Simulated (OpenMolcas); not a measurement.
# A workflow on C7H14 (2,4-dimethyl-1-pentene)

Wanted: a single-point energy (HF/6-31G*), then the vertical excitations (CASSCF(4,4)/6-31G*), then the excited states (CASPT2(4,4)/6-31G*) of C7H14 (2,4-dimethyl-1-pentene). 

The calculation is run with OpenMolcas 26.06.

### Step 1. The system as given

C7H14: 21 atoms, total charge 0, spin state singlet. SMILES: `C=C(C)CC(C)C`. The coordinates come from a GFN2-xTB relaxation. This is one conformer, not always the lowest.

Some bond lengths: C1–C2 1.323 Å, C2–C3 1.498 Å, C2–C4 1.508 Å, C4–C5 1.537 Å, C5–C6 1.527 Å, C5–C7 1.526 Å, C1–H8 1.077 Å, C1–H9 1.077 Å, C3–H10 1.089 Å, C3–H11 1.087 Å, C3–H12 1.090 Å, C4–H13 1.093 Å, C4–H14 1.092 Å, C5–H15 1.095 Å, C6–H16 1.088 Å, C6–H17 1.088 Å. Some angles: C1–C2–C3 122.3°, C1–C2–C4 121.6°, C3–C2–C4 116.1°, C2–C4–C5 112.7°, C4–C5–C6 110.1°, C4–C5–C7 111.1°, C6–C5–C7 110.4°, C2–C1–H8 122.1°, C2–C1–H9 121.8°, C2–C3–H10 110.6°.

### Step 2. A single-point energy at HF/6-31G(d) (RICD fitting, Cartesian functions) (run 1)

step1.inp reads:

```
>>> EXPORT MOLCAS_PRINT=2

&gateway
 coord
 21
 bohr
 C      1.01848679    -3.88380293    -1.97022846
 C      1.10273078    -1.38908098    -2.12571512
 C      3.34262316    -0.01560914    -3.18065473
 C     -1.07077551     0.23623466    -1.25954026
 C     -1.41937329     0.19836455     1.62450306
 C     -3.75299608     1.72698291     2.35941755
 C      0.91751873     1.22707476     2.96530154
 H      2.57146372    -5.05626460    -2.56619139
 H     -0.61238465    -4.85963860    -1.24177683
 H      4.02832918     1.38662434    -1.84008302
 H      4.87033445    -1.31558953    -3.62417345
 H      2.80533623     0.97851908    -4.90344245
 H     -2.81593759    -0.44119436    -2.13172445
 H     -0.77206651     2.18425884    -1.86933598
 H     -1.69805120    -1.76438059     2.21717787
 H     -5.43587279     0.97141371     1.45180099
 H     -4.03762663     1.67497765     4.39461479
 H     -3.53427918     3.69018159     1.78739745
 H      0.64394307     1.20163905     5.00248300
 H      2.56496306     0.08225978     2.52223636
 H      1.28367206     3.16699201     2.38797131
 basis = 6-31G*
 group = NoSym
 ricd

&seward

&scf
 prorbitals = 1 1
```

Launch:

```
export MOLCAS_MEM=1860
pymolcas step1.inp > step1.log
```

Standard output:

```text
--- Start Module: gateway ---
[...]
--- Stop Module: gateway /rc=_RC_ALL_IS_WELL_ ---
--- Start Module: seward ---
[...]
      Basis functions          133
--- Stop Module: seward /rc=_RC_ALL_IS_WELL_ ---
[...]
--- Start Module: scf ---
[...]
       Convergence after  11 Iterations
[...]
::    Total SCF energy                               -273.2082738948
[...]
      Total spin, S                                     0.0000000000
[...]
      Total electronic charge=   56.000000
      Total            charge=   -0.000000
[...]
      Dipole Moment (debye):
      Origin of the operator (angstrom)=    0.0082   -0.1126   -0.0941
                   X= -3.0930E-02               Y=  3.3630E-01               Z=  1.6491E-02           Total=  3.3812E-01
      Quadrupole Moment (debye*angstrom):
[...]
--- Stop Module: scf /rc=_RC_ALL_IS_WELL_ ---
[...]
```

Run time: 6.6 s. Hardware: 1 thread of Arm Neoverse V2, shared host; peak memory 0.084 GiB.

### Step 3. The vertical excitations at CASSCF(4,4)/6-31G(d) (RICD fitting, Cartesian functions, 3 states averaged) (run 2)

step2.inp reads:

```
&GATEWAY
 Coord
 21
 bohr
 C      1.01848679    -3.88380293    -1.97022846
 C      1.10273078    -1.38908098    -2.12571512
 C      3.34262316    -0.01560914    -3.18065473
 C     -1.07077551     0.23623466    -1.25954026
 C     -1.41937329     0.19836455     1.62450306
 C     -3.75299608     1.72698291     2.35941755
 C      0.91751873     1.22707476     2.96530154
 H      2.57146372    -5.05626460    -2.56619139
 H     -0.61238465    -4.85963860    -1.24177683
 H      4.02832918     1.38662434    -1.84008302
 H      4.87033445    -1.31558953    -3.62417345
 H      2.80533623     0.97851908    -4.90344245
 H     -2.81593759    -0.44119436    -2.13172445
 H     -0.77206651     2.18425884    -1.86933598
 H     -1.69805120    -1.76438059     2.21717787
 H     -5.43587279     0.97141371     1.45180099
 H     -4.03762663     1.67497765     4.39461479
 H     -3.53427918     3.69018159     1.78739745
 H      0.64394307     1.20163905     5.00248300
 H      2.56496306     0.08225978     2.52223636
 H      1.28367206     3.16699201     2.38797131
 Basis = 6-31G*
 Group = NoSym
 RICD

&SEWARD

&RASSCF
 FileOrb = $CurrDir/step1.ScfOrb
 Spin = 1
 Nactel = 4 0 0
 Inactive = 26
 Ras2 = 4
 CIRoot = 3 3 1
 OrbListing = Nothing
 OrbAppear = Compact
```

Launch:

```
export MOLCAS_MEM=1860
pymolcas step2.inp > step2.log
```

Standard output:

```text
--- Start Module: gateway ---
[...]
--- Stop Module: gateway /rc=_RC_ALL_IS_WELL_ ---
--- Start Module: seward ---
[...]
      Basis functions          133
--- Stop Module: seward /rc=_RC_ALL_IS_WELL_ ---
[...]
--- Start Module: rasscf ---
[...]
      Number of active orbitals                  4
[...]
      Spin quantum number                      0.0
[...]
      Active orbitals                            4
[...]
      Number of CSFs                            20
[...]
      Number of root(s) required                 3
[...]
      Convergence after 48 iterations
[...]
      printout of CI-coefficients larger than  0.05 for root  1
      energy=    -273.221642
      conf/sym  1111     Coeff  Weight
             1  2200  -0.98075 0.96187
             2  2ud0  -0.09806 0.00962
             6  2020   0.15763 0.02485
[...]
      Natural orbitals and occupation numbers for root  1
      sym 1:   1.995297   1.945511   0.054940   0.004251
      Natural orbitals and occupation numbers for root  2
      sym 1:   1.986468   1.252157   0.749074   0.012300
      Natural orbitals and occupation numbers for root  3
      sym 1:   1.993863   1.054759   0.016863   0.934515
      ************************************************************************************************************************
      *                                                    Final results                                                     *
[...]
::    RASSCF root number  1 Total energy:   -273.22164164
::    RASSCF root number  2 Total energy:   -272.88491557
::    RASSCF root number  3 Total energy:   -272.86694651
[...]
      Total electronic charge=   56.000000
      Total            charge=   -0.000000
[...]
      Dipole Moment (debye):
      Origin of the operator (angstrom)=    0.0082   -0.1126   -0.0941
                   X=  7.6344E-01               Y=  3.2994E+00               Z= -8.1976E-01           Total=  3.4844E+00
      Quadrupole Moment (debye*angstrom):
[...]
--- Stop Module: rasscf /rc=_RC_ALL_IS_WELL_ ---
[...]
```

It took 28 s on 1 thread of Arm Neoverse V2, shared host; peak memory 0.084 GiB.

The roots found:

```
excited state  energy (eV)
            1        9.163
            2        9.652
```

### Step 4. The vertical excitations at CASPT2(4,4)/6-31G(d) (RICD fitting, Cartesian functions, ipea shift 0.25 Eh, pt2 variant MS, 3 states averaged) (run 3)

step3.inp reads:

```
* C7H14 CASPT2

&GATEWAY
  Coord
  21
  bohr
  C      1.01848679    -3.88380293    -1.97022846
  C      1.10273078    -1.38908098    -2.12571512
  C      3.34262316    -0.01560914    -3.18065473
  C     -1.07077551     0.23623466    -1.25954026
  C     -1.41937329     0.19836455     1.62450306
  C     -3.75299608     1.72698291     2.35941755
  C      0.91751873     1.22707476     2.96530154
  H      2.57146372    -5.05626460    -2.56619139
  H     -0.61238465    -4.85963860    -1.24177683
  H      4.02832918     1.38662434    -1.84008302
  H      4.87033445    -1.31558953    -3.62417345
  H      2.80533623     0.97851908    -4.90344245
  H     -2.81593759    -0.44119436    -2.13172445
  H     -0.77206651     2.18425884    -1.86933598
  H     -1.69805120    -1.76438059     2.21717787
  H     -5.43587279     0.97141371     1.45180099
  H     -4.03762663     1.67497765     4.39461479
  H     -3.53427918     3.69018159     1.78739745
  H      0.64394307     1.20163905     5.00248300
  H      2.56496306     0.08225978     2.52223636
  H      1.28367206     3.16699201     2.38797131
  Basis = 6-31G*
  Group = NoSym
  RICD

&SEWARD

&RASSCF
  FileOrb = $CurrDir/step2.RasOrb
  Spin = 1
  Nactel = 4 0 0
  Inactive = 26
  Ras2 = 4
  CIRoot = 3 3 1
  OrbListing = Nothing
  OrbAppear = Compact

&CASPT2
  Multistate = all
  Imaginary = 0.2

&RASSI
  NrOfJobIphs = 1 all
  IphNames
  JOBMIX
  EJob
```

Launch:

```
export MOLCAS_MEM=1860
pymolcas step3.inp > step3.log
```

Standard output, cut to the lines that bear on the results:

```text
--- Start Module: gateway ---
[...]
      Basis functions          133
[...]
      Number of active orbitals                  4
[...]
      Spin quantum number                      0.0
[...]
      Active orbitals                            4
[...]
      Number of CSFs                            20
[...]
      Number of root(s) required                 3
[...]
      Convergence after  4 iterations
[...]
      printout of CI-coefficients larger than  0.05 for root  1
      energy=    -273.221641
      conf/sym  1111     Coeff  Weight
             1  2200  -0.98075 0.96188
             2  2ud0  -0.09805 0.00961
             6  2020   0.15762 0.02485
[...]
      Natural orbitals and occupation numbers for root  1
      sym 1:   1.995298   1.945513   0.054939   0.004251
      Natural orbitals and occupation numbers for root  2
      sym 1:   1.986469   1.252148   0.749084   0.012299
      Natural orbitals and occupation numbers for root  3
      sym 1:   1.993863   1.054764   0.016863   0.934509
      ************************************************************************************************************************
      *                                                    Final results                                                     *
[...]
::    RASSCF root number  1 Total energy:   -273.22164101
::    RASSCF root number  2 Total energy:   -272.88491574
[...]
      Total electronic charge=   56.000000
      Total            charge=   -0.000000
[...]
      Dipole Moment (debye):
      Origin of the operator (angstrom)=    0.0082   -0.1126   -0.0941
                   X=  7.6337E-01               Y=  3.2993E+00               Z= -8.1978E-01           Total=  3.4843E+00
      Quadrupole Moment (debye*angstrom):
[...]
--- Start Module: caspt2 ---
[...]
::    MS-CASPT2 Root  3     Total energy:   -273.77159281
[...]
::    RASSI State    1     Total energy:    -274.12533354403831
::    RASSI State    2     Total energy:    -273.83189411777164
::    RASSI State    3     Total energy:    -273.77159281076786
[...]
  SPIN-FREE ENERGIES:
  (Shifted by EMIN (a.u.) =       -274.1253335440)
 SF State       Relative EMIN(au)   Rel lowest level(eV)    D:o, cm**(-1)
     1             0.0000000000        0.0000000000              0.0000
     2             0.2934394263        7.9848935679          64402.5099
     3             0.3537407333        9.6257757240          77637.1170
[...]
--- Stop Module: rassi /rc=_RC_ALL_IS_WELL_ ---
[...]
```

Run time: 20 s. Hardware: 1 thread of Arm Neoverse V2, shared host; peak memory 0.18 GiB.

The roots found:

```
excited state  energy (eV)  strength
            1        7.985    0.5102
            2        9.626    0.0041
```

### Step 5. Outcome

| quantity | value |
| --- | --- |
| run 1, HF/6-31G*: total energy | -273.20827 Eh |
| run 1, HF/6-31G*: dipole moment | 0.34 D |
| run 1, HF/6-31G*: HOMO energy | -9.23 eV |
| run 1, HF/6-31G*: LUMO energy | 5.08 eV |
| run 1, HF/6-31G*: HOMO–LUMO gap | 14.31 eV |
| run 2, CASSCF(4,4)/6-31G*: energy of the lowest of 3 roots | -273.22164 Eh |
| run 2, CASSCF(4,4)/6-31G*: dipole moment (CASSCF density) | 0.31 D |
| run 2, CASSCF(4,4)/6-31G*: lowest excitation energy within this active space | 9.16 eV |
| run 3, CASPT2(4,4)/6-31G*: energy of the lowest of 3 roots | -274.12533 Eh |
| run 3, CASPT2(4,4)/6-31G*: dipole moment (CASSCF density) | 0.31 D |
| run 3, CASPT2(4,4)/6-31G*: lowest excitation energy within this active space | 7.98 eV |

What this shows: The orbitals (run 2, CASSCF(4,4)/6-31G*) are averaged over several states, so each root lies above its own optimum (it can stand above Hartree-Fock), and forces and dipoles share that bias. The basis has no diffuse functions, so Rydberg states are missing or pushed up, and the true lowest state may lie lower. The orbitals (run 3, CASPT2(4,4)/6-31G*) are averaged over several states, so each root lies above its own optimum (it can stand above Hartree-Fock), and forces and dipoles share that bias. The brightest of the 2 transitions from the ground state lies at 7.98 eV (155 nm, f = 0.510).
